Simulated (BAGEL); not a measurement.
**BNH3OF (SMILES NB(O)F), step by step**

Wanted: the energy (HF/6-31G*), then a single-point energy (NEVPT2(2,2)/6-31G*), then a single-point energy (CASPT2(2,2)/6-31G*) of BNH3OF. 

The calculation is run with BAGEL 1.2.2.

1 further run of the same task is left out (set aside as unsound or not needed).

**1. Starting point**

BNH3OF has 7 atoms, charge 0, and is taken as a singlet. SMILES: `NB(O)F`. The N1–B2 distance was set to 1.898 Å, away from the relaxed value.

Bond lengths: B2–O3 1.363 Å, B2–F4 1.337 Å, N1–H5 1.004 Å, N1–H6 1.003 Å, O3–H7 0.957 Å. Angles: O3–B2–F4 116.0°, B2–O3–H7 114.6°, H5–N1–H6 114.2°. A long bond or contact: N1–B2 1.898 Å.

**2. The energy at HF/6-31G(d) (density fitting with svp-jkfit, spherical functions) (run 1)**

hf.json reads:

```json
{ "bagel" : [

{
  "title" : "molecule",
  "basis" : "6-31gs.json",
  "df_basis" : "svp-jkfit",
  "angstrom" : true,
  "geometry" : [
    { "atom" : "N", "xyz" : [      -0.731700,       1.194119,       0.057752 ] },
    { "atom" : "B", "xyz" : [       0.039300,      -0.505700,      -0.288800 ] },
    { "atom" : "O", "xyz" : [       1.106300,      -1.044300,       0.367000 ] },
    { "atom" : "F", "xyz" : [      -0.494800,      -1.258200,      -1.256300 ] },
    { "atom" : "H", "xyz" : [      -1.520300,       1.522419,      -0.469848 ] },
    { "atom" : "H", "xyz" : [      -0.410000,       1.835019,       0.758352 ] },
    { "atom" : "H", "xyz" : [       1.472700,      -0.489200,       1.055700 ] }
  ]
},

{ "title" : "hf" },

{ "title" : "print", "file" : "orbitals.molden", "orbitals" : true }

]}
```

The basis set 6-31G* is read from a file made from the Basis Set Exchange's data (not shown).

Launch:

```sh
$ BAGEL_NUM_THREADS=1 BAGEL hf.json > hf.out
```

The program printed:

```text
* using 1 threads per process

  ===============================================================
  ===============================================================

  *** Geometry ***

  { "atom" : "N", "xyz" : [     -1.382713,      2.256558,      0.109135 ] },
  { "atom" : "B", "xyz" : [      0.074266,     -0.955635,     -0.545753 ] },
  { "atom" : "O", "xyz" : [      2.090604,     -1.973441,      0.693529 ] },
  { "atom" : "F", "xyz" : [     -0.935036,     -2.377653,     -2.374063 ] },
  { "atom" : "H", "xyz" : [     -2.872951,      2.876955,     -0.887884 ] },
  { "atom" : "H", "xyz" : [     -0.774788,      3.467683,      1.433078 ] },
  { "atom" : "H", "xyz" : [      2.783000,     -0.924454,      1.994984 ] },

  Number of auxiliary basis functions:      360

  Since a DF basis is specified, we compute 2- and 3-index integrals:
    o Being stored without compression. Storage requirement is 0.011 GB

  Number of basis functions:       62
  Number of electrons      :       32

    * METHOD: MOLECULE                             0.12

  *** RHF ***

  === Nuclear Repulsion ===
   105.7050418646

      * DIIS with orbital gradients will be used.

  === RHF iteration (6-31gs.json) ===
      0       -254.96267836          0.03214091           0.03
      1       -255.15337115          0.01912453           0.02
      2       -255.24390474          0.00160636           0.02
      3       -255.24487152          0.00028237           0.02
      4       -255.24490447          0.00007760           0.02
      5       -255.24490896          0.00003121           0.02
      6       -255.24490959          0.00001670           0.02
      7       -255.24490973          0.00000394           0.02
      8       -255.24490974          0.00000191           0.02
      9       -255.24490974          0.00000052           0.02
     10       -255.24490974          0.00000015           0.02
     11       -255.24490974          0.00000004           0.02
     12       -255.24490974          0.00000002           0.02
     13       -255.24490974          0.00000001           0.03
    * SCF iteration converged.

    * Permanent dipole moment:
           (   -0.328205,    -0.612326,    -0.689067) a.u.

    * METHOD: HF                                   0.44

    * METHOD: PRINT                                0.01

  ===============================================================
```

Run time: 0.7 s. Hardware: 1 thread of Arm Neoverse V1, shared host; peak memory 0.15 GiB.

**3. The energy at NEVPT2(2,2)/6-31G(d) (density fitting with svp-jkfit, spherical functions) (run 2)**

calc.json reads:

```json
{ "bagel": [

{
  "title": "molecule",
  "basis": "6-31gs.json",
  "df_basis": "svp-jkfit",
  "angstrom": true,
  "geometry": [
    { "atom": "N", "xyz": [      -0.731700,       1.194119,       0.057752 ] },
    { "atom": "B", "xyz": [       0.039300,      -0.505700,      -0.288800 ] },
    { "atom": "O", "xyz": [       1.106300,      -1.044300,       0.367000 ] },
    { "atom": "F", "xyz": [      -0.494800,      -1.258200,      -1.256300 ] },
    { "atom": "H", "xyz": [      -1.520300,       1.522419,      -0.469848 ] },
    { "atom": "H", "xyz": [      -0.410000,       1.835019,       0.758352 ] },
    { "atom": "H", "xyz": [       1.472700,      -0.489200,       1.055700 ] }
  ]
},

{
  "title": "hf"
},

{
  "title": "casscf",
  "nstate": 1,
  "nact": 2,
  "nclosed": 15,
  "active": [15, 23],
  "maxiter": 200,
  "natocc": true
},

{
  "title": "nevpt2",
  "nstate": 1,
  "nact": 2,
  "nclosed": 15,
  "active": [15, 23],
  "maxiter": 200,
  "natocc": true,
  "ncore": 4
},

{
  "title": "print",
  "file": "orbitals.molden",
  "orbitals": true
}

]}
```

The basis set 6-31G* is read from a file made from the Basis Set Exchange's data (not shown).

Launch:

```sh
$ BAGEL_NUM_THREADS=1 BAGEL calc.json > calc.out
```

The program printed:

```text
* using 1 threads per process

  ===============================================================
  ===============================================================

  *** Geometry ***

  { "atom" : "N", "xyz" : [     -1.382713,      2.256558,      0.109135 ] },
  { "atom" : "B", "xyz" : [      0.074266,     -0.955635,     -0.545753 ] },
  { "atom" : "O", "xyz" : [      2.090604,     -1.973441,      0.693529 ] },
  { "atom" : "F", "xyz" : [     -0.935036,     -2.377653,     -2.374063 ] },
  { "atom" : "H", "xyz" : [     -2.872951,      2.876955,     -0.887884 ] },
  { "atom" : "H", "xyz" : [     -0.774788,      3.467683,      1.433078 ] },
  { "atom" : "H", "xyz" : [      2.783000,     -0.924454,      1.994984 ] },

  Number of auxiliary basis functions:      360

  Since a DF basis is specified, we compute 2- and 3-index integrals:
    o Being stored without compression. Storage requirement is 0.011 GB

  Number of basis functions:       62
  Number of electrons      :       32

    * METHOD: MOLECULE                             0.12

  *** RHF ***

  === Nuclear Repulsion ===
   105.7050418646

      * DIIS with orbital gradients will be used.

  === RHF iteration (6-31gs.json) ===
      0       -254.96267836          0.03214091           0.03
      1       -255.15337115          0.01912453           0.02
      2       -255.24390474          0.00160636           0.02
[... 10 lines of this table left out ...]
     13       -255.24490974          0.00000001           0.02
    * SCF iteration converged.

    * Permanent dipole moment:
           (   -0.328205,    -0.612326,    -0.689067) a.u.

    * METHOD: HF                                   0.44

  ---------------------------
      CASSCF calculation
  ---------------------------

    ==== Active orbitals : =====
         Orbital 15
         Orbital 23
    ============================

    * nstate   :      1
    * nclosed  :     15
    * nact     :      2
    * nvirt    :     45
  === CASSCF iteration (6-31gs.json) ===

    * Using the second-order algorithm

      0  0      -255.24522391     1.14e-04      0.01

      1  0      -255.25915267     1.77e-03      0.11
[... 25 lines of this table left out ...]
     14  0      -255.26809760     4.89e-09      0.09

    * Second-order optimization converged. *

     guess   0:   closed 1.                   open ..

  === FCI iteration ===

      0  0      -255.24420621     8.56e-02      0.00
      1  0      -255.26797764     4.79e-03      0.00
      2  0 *    -255.26809760     6.72e-16      0.00

     * ci vector, state   0, <S^2> = 0.0000
       2.     0.9903763414
       .2    -0.1384005146

    * METHOD: CASSCF                               1.74

    * freezing 4 orbitals

  === DF-NEVPT2 calculation ===

    * 3-index integral transformation done
    * assembly done

      NEVPT2 correlation energy:   -0.5625238442      0.09

          (+0)     -0.4756207640
          (+0)'    -0.0321610321
          (+1)     -0.0144325787
          (+1)'    -0.0000000000
          (+2)     -0.0004181059
          (-1)     -0.0347461010
          (-1)'     0.0000000000
          (-2)     -0.0051452625

      NEVPT2 total energy:       -255.8306214445

    * METHOD: NEVPT2                               0.14

    * METHOD: PRINT                                0.01

  ===============================================================
```

Wall time 2.6 s (1 thread of Arm Neoverse V1, shared host); peak memory 0.15 GiB.

**4. A single-point energy at CASPT2(2,2)/6-31G(d) (density fitting with svp-jkfit, spherical functions) (run 3)**

caspt2.json reads:

```json
{ "bagel" : [

{
  "title" : "molecule",
  "basis" : "6-31gs.json",
  "df_basis" : "svp-jkfit",
  "angstrom" : true,
  "geometry" : [
    { "atom" : "N", "xyz" : [   -0.731700,    1.194119,    0.057752 ] },
    { "atom" : "B", "xyz" : [    0.039300,   -0.505700,   -0.288800 ] },
    { "atom" : "O", "xyz" : [    1.106300,   -1.044300,    0.367000 ] },
    { "atom" : "F", "xyz" : [   -0.494800,   -1.258200,   -1.256300 ] },
    { "atom" : "H", "xyz" : [   -1.520300,    1.522419,   -0.469848 ] },
    { "atom" : "H", "xyz" : [   -0.410000,    1.835019,    0.758352 ] },
    { "atom" : "H", "xyz" : [    1.472700,   -0.489200,    1.055700 ] }
  ]
},
{ "title" : "hf" },
{ "title" : "casscf", "nstate" : 1, "nact" : 2, "nclosed" : 15, "active" : [15, 23], "maxiter" : 200, "natocc" : true },
{ "title" : "print", "file" : "orbitals.molden", "orbitals" : true },
{ "title" : "smith", "method" : "caspt2", "ms" : true, "xms" : true, "sssr" : true, "shift" : 0.2, "shift_imag" : true, "ncore" : 4 }

]}
```

The basis set 6-31G* is read from a file made from the Basis Set Exchange's data (not shown).

Launch:

```sh
$ BAGEL_NUM_THREADS=1 BAGEL caspt2.json > caspt2.out
```

The program printed:

```text
* using 1 threads per process

  ===============================================================
  ===============================================================

  *** Geometry ***

  { "atom" : "N", "xyz" : [     -1.382713,      2.256558,      0.109135 ] },
  { "atom" : "B", "xyz" : [      0.074266,     -0.955635,     -0.545753 ] },
  { "atom" : "O", "xyz" : [      2.090604,     -1.973441,      0.693529 ] },
  { "atom" : "F", "xyz" : [     -0.935036,     -2.377653,     -2.374063 ] },
  { "atom" : "H", "xyz" : [     -2.872951,      2.876955,     -0.887884 ] },
  { "atom" : "H", "xyz" : [     -0.774788,      3.467683,      1.433078 ] },
  { "atom" : "H", "xyz" : [      2.783000,     -0.924454,      1.994984 ] },

  Number of auxiliary basis functions:      360

  Since a DF basis is specified, we compute 2- and 3-index integrals:
    o Being stored without compression. Storage requirement is 0.011 GB

  Number of basis functions:       62
  Number of electrons      :       32

    * METHOD: MOLECULE                             0.11

  *** RHF ***

[... 11 lines left out ...]
    * SCF iteration converged.
[... 1 line left out ...]
    * Permanent dipole moment:
[... 27 lines left out ...]
    * Second-order optimization converged. *
[... 9 lines left out ...]
     * ci vector, state   0, <S^2> = 0.0000
[... 16 lines left out ...]
    * Zeroth order energy : state  0       -1.0826069125
[... 3 lines left out ...]
      -------------------------------------------  CASPT2 iteration  ---------------------------------------------------
       #      aibj      arbs      arbi      airj      risj      airs      arst      rist         Etot      error   time
      ------------------------------------------------------------------------------------------------------------------

       0  -0.47613  -0.00614  -0.03510  -0.01583  -0.00060  -0.02790  -0.00000  -0.00000   -0.5616992  0.0022758   0.05
       1  -0.47640  -0.00619  -0.03529  -0.01609  -0.00065  -0.02859  -0.00000  -0.00000   -0.5632124  0.0003616   0.05
       2  -0.47642  -0.00619  -0.03527  -0.01611  -0.00066  -0.02861  -0.00000  -0.00000   -0.5632654  0.0000668   0.05
       3  -0.47642  -0.00619  -0.03527  -0.01610  -0.00066  -0.02862  -0.00000  -0.00000   -0.5632668  0.0000128   0.05
       4  -0.47642  -0.00619  -0.03527  -0.01610  -0.00066  -0.02862   0.00000  -0.00000   -0.5632668  0.0000026   0.05
       5  -0.47642  -0.00619  -0.03527  -0.01610  -0.00066  -0.02862  -0.00000  -0.00000   -0.5632668  0.0000005   0.05

      ------------------------------------------------------------------------------------------------------------------

    * CASPT2 energy : state  0     -255.8333008363
        w/o shift correction       -255.8313644382
        reference weight              0.8659058146

    * METHOD: SMITH                                0.41

  ===============================================================
```

Run time: 2.8 s. Hardware: 1 thread of Arm Neoverse V1, shared host; peak memory 0.15 GiB.

**5. What came out**

```
                               quantity          value
         run 1, HF/6-31G*: total energy  -255.24491 Eh
        run 1, HF/6-31G*: dipole moment         2.49 D
          run 1, HF/6-31G*: HOMO energy      -10.14 eV
          run 1, HF/6-31G*: LUMO energy        5.04 eV
        run 1, HF/6-31G*: HOMO–LUMO gap       15.18 eV
run 2, NEVPT2(2,2)/6-31G*: total energy  -255.83062 Eh
run 3, CASPT2(2,2)/6-31G*: total energy  -255.83330 Eh
```
